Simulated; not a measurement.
**Exchange and kinetic functionals tested on atomic densities: Gd³⁺, H, Be³⁺, U⁵⁹⁺, O⁺**

One table from this session's results is given with a row withheld; the runs are named, their logs left out.

Method: non-relativistic Kohn-Sham, PBE, spin-polarised, spherical densities, point nucleus; open shells are filled with parallel spins first. Code: a radial shooting solver on a logarithmic mesh, Libxc functionals.

## The atom as given

```
species : Gd³⁺ ([Xe] 4f7), H (1s1), Be³⁺ (1s1), U⁵⁹⁺ ([Ar] 3d10 4s2 4p3), O⁺ ([He] 2s2 2p3)
```

The first run:

Input:

```text
Z 64
configuration [Xe] 4f7
relativity non-relativistic
functional pbe,pbe
spin polarised
nucleus point
```

Run with:

```
$ python run_ks.py task.json out
```

All runs below come from this command, one after another.

Among the steps run: Gd³⁺, [Xe] 4f7.

One of the session's tables, all rows but one given; the rest of the session is left out.

It belongs to the step «Gd³⁺, [Xe] 4f7». Sizes of the orbitals, from the radial functions (bohr):

```
  level     <r>  outermost maximum (interpolated)  90 % within  nodes
  4d up  0.6359                             0.560        0.954      1
4d down       ?                                 ?            ?      ?
  5s up   1.399                              1.27         2.00      4
5s down   1.424                              1.28         2.04      4
  5p up   1.551                              1.37         2.25      3
5p down   1.585                              1.40         2.30      3
  4f up  0.8061                             0.555         1.35      0
4f down  0.8406                             0.558         1.44      0
```

Q: Estimate the row for 4d down from the others.

As computed: <r>: 0.6374; outermost maximum (interpolated): 0.560; 90 % within: 0.957; nodes: 1. In the column «<r>» it lies between 4d up (0.6359) and 4f up (0.8061).

Cost: 5 timed runs behind this needed 0.06 to 0.27 s of wall time each (median 0.1 s), on one thread of AMD EPYC 7R43. The hosts were shared with other jobs, which can slow a run.
